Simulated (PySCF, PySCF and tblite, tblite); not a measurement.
**C6H8N2O: a path driven as a shift of bonds, and NMR exchange**

How fast is a shift of bonds in C6H8N2O (`CCC(=O)c1cn[nH]c1`), and when do the exchanging lines merge?

Computed with tblite 0.8.0 (tight binding) and PySCF 2.14.0 (DFT, with response routines of our own); each step states its level. Atoms count from 0 throughout.

### Step 1. The starting structure

17 atoms, charge 0, multiplicity 1; geometry from: force field or distance geometry start.

Bonds of the start (Å): C0–C1 1.50, C0–H10 1.10, C0–H11 1.10, C0–H9 1.09, C1–C2 1.52, C1–H12 1.11, C1–H13 1.10, C2–C4 1.45, C2–O3 1.25, C4–C5 1.40, C4–C8 1.39, C5–H14 1.08, C5–N6 1.34, C8–H16 1.08, N6–N7 1.34, N7–C8 1.36, N7–H15 1.00.

### Step 2. GFN2-xTB relaxation, start minimum

What the job is given:

```
{"job": {"xc": "GFN2-xTB", "basis": "xTB", "kind": "relax"}, "charge": 0, "multiplicity": 1}
C     -2.876900    -0.125600     0.215700
C     -1.425900    -0.248900     0.589000
C     -0.474300     0.190200    -0.510300
O     -0.910300     0.617000    -1.598700
C      0.947600     0.110900    -0.251600
C      1.643200    -0.327300     0.884400
N      2.974600    -0.250600     0.740400
N      3.138800     0.238700    -0.493100
C      1.958200     0.466000    -1.136300
H     -3.122600    -0.733400    -0.658400
H     -3.528100    -0.455200     1.039100
H     -3.143400     0.913100    -0.016300
H     -1.230700     0.359500     1.496500
H     -1.200100    -1.301100     0.835000
H      1.248200    -0.689500     1.825500
H      4.073400     0.382200    -0.829800
H      1.921500     0.866000    -2.141000
```

On the command line:

```
> OMP_NUM_THREADS=1 python ens_run.py task.json out
```

The driver reads the study from task.json and runs its stages one after another.

What it wrote:

```text
step      E/eV     max force
  0    -729.48750    2.617
  1    -729.55701    2.787
  2    -729.60425    0.545
  3    -729.60848    0.189
  4    -729.61023    0.131
  5    -729.61208    0.168
  6    -729.61360    0.120
  7    -729.61512    0.106
  8    -729.61661    0.134
  9    -729.61761    0.082
 10    -729.61816    0.054
 11    -729.61850    0.046
 12    -729.61879    0.056
 13    -729.61904    0.038
 14    -729.61921    0.029
 15    -729.61932    0.029
 16    -729.61941    0.030
 17    -729.61947    0.020
 18    -729.61951    0.014
 19    -729.61954    0.015
 20    -729.61958    0.019
 21    -729.61963    0.021
 22    -729.61968    0.023
 23    -729.61972    0.019
 24    -729.61975    0.015
 25    -729.61979    0.016
 26    -729.61983    0.017
 27    -729.61986    0.014
 28    -729.61988    0.012
 29    -729.61990    0.011
 30    -729.61992    0.009
 31    -729.61993    0.008
 32    -729.61994    0.007
 33    -729.61996    0.009
 34    -729.61997    0.011
 35    -729.62000    0.012
 36    -729.62002    0.009
 37    -729.62003    0.010
 38    -729.62005    0.009
 39    -729.62006    0.007
 40    -729.62006    0.005
 41    -729.62007    0.002
```

The energy fell by 0.133 eV, and the atoms moved 0.03 Å (root mean square).

### Step 3. Relaxed scan, to the middle

What the job is given:

```
{"job": {"xc": "GFN2-xTB", "basis": "xTB", "coordinate": [["d", [15, 7], 1], ["d", [15, 6], -1]], "kind": "drive"}, "charge": 0, "multiplicity": 1}
C     -2.874609    -0.127178     0.224357
C     -1.401557    -0.249006     0.587974
C     -0.497776     0.205837    -0.540462
O     -0.918443     0.615642    -1.599868
C      0.938224     0.116133    -0.261302
C      1.617111    -0.327860     0.898445
N      2.917988    -0.249555     0.742957
N      3.111762     0.232897    -0.485263
C      1.961637     0.469381    -1.130001
H     -3.095143    -0.731613    -0.651899
H     -3.501078    -0.458603     1.048811
H     -3.118267     0.905815    -0.010891
H     -1.172519     0.355535     1.469220
H     -1.149796    -1.285478     0.826447
H      1.207805    -0.693437     1.818216
H      4.052291     0.375475    -0.820295
H      1.915373     0.858047    -2.126357
```

What it wrote:

```text
point  coordinate     E/eV
  0     -0.910     -729.55320
  1     -0.791     -729.35101
  2     -0.661     -729.00919
  3     -0.510     -728.51528
  4     -0.301     -727.86589
  5     -0.005     -727.45127
```

The highest point is number 5, 48.5 kcal/mol above the first.

### Step 4. Relaxed scan, from the middle, back

What the job is given:

```
{"job": {"xc": "GFN2-xTB", "basis": "xTB", "coordinate": [["d", [15, 7], 1], ["d", [15, 6], -1]], "kind": "drive"}, "charge": 0, "multiplicity": 1}
C     -2.865489    -0.136623     0.245509
C     -1.387449    -0.253195     0.596951
C     -0.504474     0.209397    -0.548521
O     -0.958503     0.612884    -1.596874
C      0.938198     0.140973    -0.317535
C      1.667647    -0.286005     0.800091
N      2.962069    -0.168998     0.537586
N      3.108401     0.332363    -0.742282
C      1.906783     0.521659    -1.260462
H     -3.092360    -0.739743    -0.630354
H     -3.487916    -0.470191     1.072545
H     -3.115365     0.895492     0.011841
H     -1.156636     0.352710     1.477141
H     -1.132230    -1.289910     0.832140
H      1.329557    -0.658532     1.745526
H      4.002390     0.062351    -0.003769
H      1.757799     0.906349    -2.249287
```

What it wrote:

```text
point  coordinate     E/eV
  0     -0.239     -727.71920
  1     -0.420     -728.21865
  2     -0.553     -728.66348
  3     -0.663     -729.01388
  4     -0.761     -729.28055
  5     -0.852     -729.46878
  6     -0.938     -729.58091
  7     -1.022     -729.61812
```

### Step 5. Relaxed scan, from the middle, on

job is that of step 4.

What it wrote:

```text
point  coordinate     E/eV
  0      0.193     -727.68842
  1      0.391     -728.11179
  2      0.547     -728.60341
  3      0.659     -728.96014
  4      0.757     -729.23030
  5      0.849     -729.42265
  6      0.938     -729.53805
  7      1.021     -729.57557
```

### Step 6. Nudged elastic band, leg 1

What the job is given:

```
{"job": {"xc": "GFN2-xTB", "basis": "xTB", "kind": "neb"}, "charge": 0, "multiplicity": 1}
C     -2.878942    -0.130242     0.215502
C     -1.406675    -0.250417     0.582763
C     -0.500212     0.208073    -0.542202
O     -0.918203     0.618650    -1.602348
C      0.935165     0.120302    -0.258865
C      1.611138    -0.323100     0.902815
N      2.912417    -0.244342     0.750923
N      3.109331     0.237808    -0.476943
C      1.960862     0.473634    -1.124841
H     -3.096540    -0.733762    -0.662070
H     -3.507017    -0.463565     1.037989
H     -3.123446     0.902637    -0.019230
H     -1.181381     0.352653     1.465983
H     -1.154074    -1.287042     0.819777
H      1.199530    -0.687443     1.822045
H      4.050475     0.381565    -0.809817
H      1.917035     0.861969    -2.121441
```

What it wrote:

```text
image   E - E0 / eV
  0       0.0000
  1       0.5765
  2       2.0593
  3       0.6381
  4       0.0695
  5       0.0447
  6       0.0423
```

The run did not converge, so its numbers are no properties of the molecule.

### Step 7. Saddle search, leg 1

What the job is given:

```
{"job": {"xc": "GFN2-xTB", "basis": "xTB", "kind": "saddle"}, "charge": 0, "multiplicity": 1}
C     -2.863867    -0.138445     0.247259
C     -1.385827    -0.255017     0.598702
C     -0.502852     0.207575    -0.546771
O     -0.956881     0.611062    -1.595124
C      0.939820     0.139151    -0.315785
C      1.669269    -0.287827     0.801841
N      2.963691    -0.170821     0.539336
N      3.110023     0.330540    -0.740532
C      1.908405     0.519836    -1.258712
H     -3.090738    -0.741566    -0.628603
H     -3.486294    -0.472013     1.074295
H     -3.113742     0.893669     0.013592
H     -1.155014     0.350888     1.478892
H     -1.130608    -1.291732     0.833890
H      1.331180    -0.660355     1.747276
H      4.004013     0.060529    -0.002018
H      1.759421     0.904526    -2.247537
```

What it wrote:

```text
step      E/eV     max force
  0    -727.45127   0.1157
  1    -727.45680   0.2554
  2    -727.45622   0.2518
  3    -727.45477   0.2422
  4    -727.45312   0.1981
  5    -727.45668   0.3430
  6    -727.46177   0.4857
  7    -727.46738   0.6076
  8    -727.47463   0.7356
  9    -727.48221   0.8480
 10    -727.49177   0.9716
 11    -727.50248   1.0918
 12    -727.51314   1.1976
 13    -727.52512   1.3034
 14    -727.53868   1.4113
 15    -727.55411   1.5219
 16    -727.56573   1.5996
 17    -727.57822   1.6781
 18    -727.59219   1.7568
 19    -727.61058   1.8529
 20    -727.62725   1.9316
 21    -727.64116   1.9953
 22    -727.65487   2.0524
 23    -727.66819   2.1040
 24    -727.68148   2.1524
 25    -727.69494   2.1990
 26    -727.71242   2.2591
 27    -727.72932   2.3116
 28    -727.74910   2.3671
 29    -727.77179   2.4265
 30    -727.79056   2.4710
 31    -727.80812   2.5134
 32    -727.82490   2.5505
 33    -727.84409   2.5876
 34    -727.86683   2.6273
 35    -727.89117   2.6660
 36    -727.90720   2.6932
 37    -727.92383   2.7187
 38    -727.94383   2.7452
 39    -727.96392   2.7693
 40    -727.98255   2.7890
 41    -727.99869   2.8072
 42    -728.01488   2.8226
 43    -728.03229   2.8364
 44    -728.05152   2.8497
 45    -728.07221   2.8619
 46    -728.08595   2.8720
 47    -728.09993   2.8786
 48    -728.11760   2.8860
 49    -728.13740   2.8926
 50    -728.14897   2.8959
 51    -728.16627   2.8976
 52    -728.18434   2.8969
 53    -728.21467   2.8939
 54    -728.26155   2.8832
 55    -728.31781   2.8622
 56    -728.38725   2.8280
 57    -728.47672   2.7685
 58    -728.64493   2.6087
 59    -728.79859   2.4208
 60    -728.99713   2.1364
 61    -729.22968   1.6975
 62    -729.39812   1.3059
 63    -729.51052   1.0444
 64    -729.58258   0.9165
 65    -729.60137   0.5986
 66    -729.61445   0.0449
 67    -729.60752   0.0670
 68    -729.59717   0.0829
 69    -729.58356   0.0761
 70    -729.56689   0.0952
lowest wavenumbers (cm-1): 49.5 97.8 157.2 165.6 204.9 242.3
```

The run did not converge, so its numbers are no properties of the molecule.

Point group Cs; 0 imaginary modes.

### Step 8. Saddle search, leg 1

What the job is given:

```
{"job": {"xc": "GFN2-xTB", "basis": "xTB", "kind": "saddle"}, "charge": 0, "multiplicity": 1}
C     -2.850247    -0.130351     0.236650
C     -1.374093    -0.251842     0.587881
C     -0.491073     0.139414    -0.578874
O     -0.930855     0.435828    -1.666112
C      0.953989     0.137976    -0.313438
C      1.678723    -0.334061     0.787058
N      2.964324    -0.047638     0.649447
N      3.125652     0.599279    -0.602135
C      1.928233     0.669428    -1.166390
H     -3.083252    -0.764358    -0.615374
H     -3.470652    -0.424848     1.079157
H     -3.084450     0.896218    -0.034886
H     -1.122061     0.387740     1.437372
H     -1.128372    -1.279823     0.866717
H      1.326530    -0.830799     1.670150
H      3.762102    -0.317238    -0.204144
H      1.795503     1.115074    -2.133080
```

What it wrote:

```text
step      E/eV     max force
  0    -727.56073   0.1340
  1    -727.56268   0.0974
  2    -727.56291   0.0105
  3    -727.56200   0.2499
  4    -727.56284   0.0855
  5    -727.56295   0.0182
  6    -727.56296   0.0010
lowest wavenumbers (cm-1): -1614.0 40.9 71.8 140.0 157.2 199.4
```

Point group C1; 1 imaginary mode, 1614i cm⁻¹, carried by H15. Steps downhill from it reached both ends.

### Step 9. DFT refinement, start: PBE0-D3(BJ)/def2-SVP

What the job is given:

```
{"job": {"xc": "PBE0", "basis": "def2-SVP", "kind": "refine"}, "charge": 0, "multiplicity": 1}
C     -2.874609    -0.127178     0.224357
C     -1.401557    -0.249006     0.587974
C     -0.497776     0.205837    -0.540462
O     -0.918443     0.615642    -1.599868
C      0.938224     0.116133    -0.261302
C      1.617111    -0.327860     0.898445
N      2.917988    -0.249555     0.742957
N      3.111762     0.232897    -0.485263
C      1.961637     0.469381    -1.130001
H     -3.095143    -0.731613    -0.651899
H     -3.501078    -0.458603     1.048811
H     -3.118267     0.905815    -0.010891
H     -1.172519     0.355535     1.469220
H     -1.149796    -1.285478     0.826447
H      1.207805    -0.693437     1.818216
H      4.052291     0.375475    -0.820295
H      1.915373     0.858047    -2.126357
```

What it wrote:

```text
step      E/eV     max force
  0    -11358.04146   1.0022
  1    -11358.09060   0.1962
  2    -11358.09155   0.0168
  3    -11358.09155   0.0033
```

It took 75 s on 1 thread of Arm Neoverse V1, shared host; peak memory 0.65 GiB.

Gain 0.050 eV; displacement 0.04 Å root mean square.

**DFT refinement, saddle of leg 1: PBE0-D3(BJ)/def2-SVP**

What the job is given:

```
{"job": {"xc": "PBE0", "basis": "def2-SVP", "kind": "refine"}, "charge": 0, "multiplicity": 1}
C     -2.846527    -0.160581     0.244140
C     -1.363626    -0.252878     0.575011
C     -0.494925     0.207898    -0.578566
O     -0.945659     0.573150    -1.640278
C      0.951292     0.171994    -0.323676
C      1.654466    -0.281974     0.797980
N      2.951883    -0.045920     0.654180
N      3.138781     0.544488    -0.621560
C      1.947795     0.634573    -1.193838
H     -3.075166    -0.772001    -0.625166
H     -3.447335    -0.501183     1.083762
H     -3.115163     0.866767     0.011604
H     -1.125142     0.362200     1.446532
H     -1.089523    -1.283798     0.814669
H      1.287726    -0.734855     1.698008
H      3.742078    -0.380119    -0.169225
H      1.829044     1.052241    -2.173577
```

What it wrote:

```text
step      E/eV     max force
  0    -11355.62620   1.2974
  1    -11355.72183   0.3323
  2    -11355.72839   0.0747
  3    -11355.72929   0.0305
  4    -11355.72807   0.0977
  5    -11355.72934   0.0329
  6    -11355.72906   0.0609
  7    -11355.72898   0.0818
  8    -11355.72920   0.0273
  9    -11355.72938   0.0136
```

It took 3.2 min on 1 thread of Arm Neoverse V1, shared host; peak memory 0.66 GiB.

Gain 0.103 eV; displacement 0.06 Å root mean square.

### Step 10. DFT refinement, end: PBE0-D3(BJ)/def2-SVP

What the job is given:

```
{"job": {"xc": "PBE0", "basis": "def2-SVP", "kind": "refine"}, "charge": 0, "multiplicity": 1}
C     -2.843492    -0.161790     0.302110
C     -1.347815    -0.246237     0.572249
C     -0.528441     0.229753    -0.614121
O     -1.029674     0.619640    -1.643964
C      0.924300     0.181791    -0.425791
C      1.670379    -0.208463     0.675935
N      2.960400    -0.065382     0.333288
N      3.112995     0.388620    -0.911092
C      1.900956     0.544833    -1.386081
H     -3.102527    -0.769346    -0.561160
H     -3.408194    -0.511579     1.162861
H     -3.127603     0.865066     0.086840
H     -1.080740     0.365366     1.437697
H     -1.057049    -1.276577     0.792702
H      1.378170    -0.563083     1.643491
H      3.775126    -0.258455     0.895707
H      1.732672     0.903220    -2.380632
```

What it wrote:

```text
step      E/eV     max force
  0    -11358.01033   1.0212
  1    -11358.05672   0.2172
  2    -11358.05749   0.0447
  3    -11358.05816   0.0791
  4    -11358.05829   0.0088
```

Wall time 96 s (1 thread of Arm Neoverse V1, shared host); peak memory 0.65 GiB.

The energy fell by 0.048 eV, and the atoms moved 0.04 Å (root mean square).

### Step 11. Shieldings, start: PBE0/pcSseg-1 in acetonitrile

What the job is given:

```
{"job": {"kind": "nmr", "xc": "PBE0", "basis": "pcSseg-1", "solvent": "acetonitrile", "pop": false}, "charge": 0, "multiplicity": 1}
C     -2.892344    -0.121657     0.208240
C     -1.430253    -0.247124     0.584245
C     -0.490155     0.196998    -0.515682
O     -0.898602     0.609935    -1.581490
C      0.954605     0.107538    -0.238876
C      1.662972    -0.333307     0.911382
N      2.970478    -0.249075     0.740100
N      3.118667     0.236228    -0.494899
C      1.957569     0.469095    -1.128948
H     -3.121535    -0.725844    -0.681066
H     -3.541768    -0.452341     1.031420
H     -3.145468     0.919096    -0.039201
H     -1.192316     0.344419     1.486478
H     -1.168246    -1.287324     0.848628
H      1.264213    -0.707332     1.853881
H      4.052817     0.388843    -0.853964
H      1.892369     0.863882    -2.140156
```

What it wrote:

```text
coarse grid: 14688 points
cycle   1  E = -417.4679795701  dE =  1.613e+00  |g| = 8.030e-01  |ddm| = 3.982e+00
cycle   2  E = -417.1859861592  dE =  2.820e-01  |g| = 1.457e+00  |ddm| = 2.491e+00
cycle   3  E = -417.5940347182  dE = -4.080e-01  |g| = 1.502e-01  |ddm| = 1.845e+00
cycle   4  E = -417.5983220763  dE = -4.287e-03  |g| = 6.921e-02  |ddm| = 1.752e-01
cycle   5  E = -417.5993057472  dE = -9.837e-04  |g| = 2.322e-02  |ddm| = 6.619e-02
cycle   6  E = -417.5994148005  dE = -1.091e-04  |g| = 5.732e-03  |ddm| = 2.007e-02
cycle   7  E = -417.5994216348  dE = -6.834e-06  |g| = 1.603e-03  |ddm| = 5.108e-03
final grid: 143416 points
cycle   8  E = -417.6596024613  dE = -2.341e-05  |g| = 1.305e-02  |ddm| = 4.040e-02
cycle   9  E = -417.6595376749  dE =  6.479e-05  |g| = 2.285e-02  |ddm| = 3.134e-02
cycle  10  E = -417.6596363306  dE = -9.866e-05  |g| = 2.110e-03  |ddm| = 2.075e-02
cycle  11  E = -417.6596372378  dE = -9.073e-07  |g| = 2.987e-04  |ddm| = 1.789e-03
cycle  12  E = -417.6596372505  dE = -1.261e-08  |g| = 2.064e-04  |ddm| = 4.288e-04
cycle  13  E = -417.6596372600  dE = -9.504e-09  |g| = 3.849e-05  |ddm| = 2.080e-04
cycle  14  E = -417.6596372603  dE = -3.178e-10  |g| = 1.291e-05  |ddm| = 4.861e-05
converged SCF energy = -417.6596372603

GIAO shielding tensors (ppm)
atom      isotropic    diamagn.    paramagn.     s11        s22        s33       span
  0 C      176.585     243.585     -67.000    173.478    173.948    182.328      8.850
  1 C      148.456     253.862    -105.406    128.447    140.678    176.243     47.796
  2 C      -17.118     246.043    -263.161   -104.885    -47.787    101.319    206.204
  3 O     -226.114     402.802    -628.916   -744.242   -316.104    382.004   1126.245
  4 C       57.056     257.603    -200.547      4.383     35.309    131.475    127.091
  5 C       40.167     247.912    -207.744    -41.419     28.034    133.888    175.307
  6 N      -62.434     329.852    -392.286   -282.828    -82.441    177.967    460.795
  7 N       35.867     329.248    -293.381    -78.136     51.276    134.460    212.597
  8 C       47.715     247.788    -200.073    -28.037     25.195    145.986    174.023
  9 H       30.093      28.195       1.898     26.043     27.899     36.338     10.295
 10 H       30.178      26.194       3.984     25.375     28.021     37.138     11.762
 11 H       30.086      28.193       1.893     26.031     27.900     36.327     10.296
 12 H       28.247      31.621      -3.373     23.376     29.074     32.293      8.917
 13 H       28.247      31.632      -3.385     23.371     29.074     32.295      8.924
 14 H       23.207      30.637      -7.430     20.278     23.115     26.229      5.951
 15 H       21.258      29.533      -8.275     15.339     22.561     25.873     10.534
 16 H       22.843      30.535      -7.692     19.727     23.714     25.089      5.362
```

Wall time 27 s (1 thread of Arm Neoverse V1, shared host); peak memory 0.98 GiB.

Key values: HOMO -7.48 eV, LUMO -1.07 eV; dipole 2.19 D.

(Part 1 of 2 ends here.)
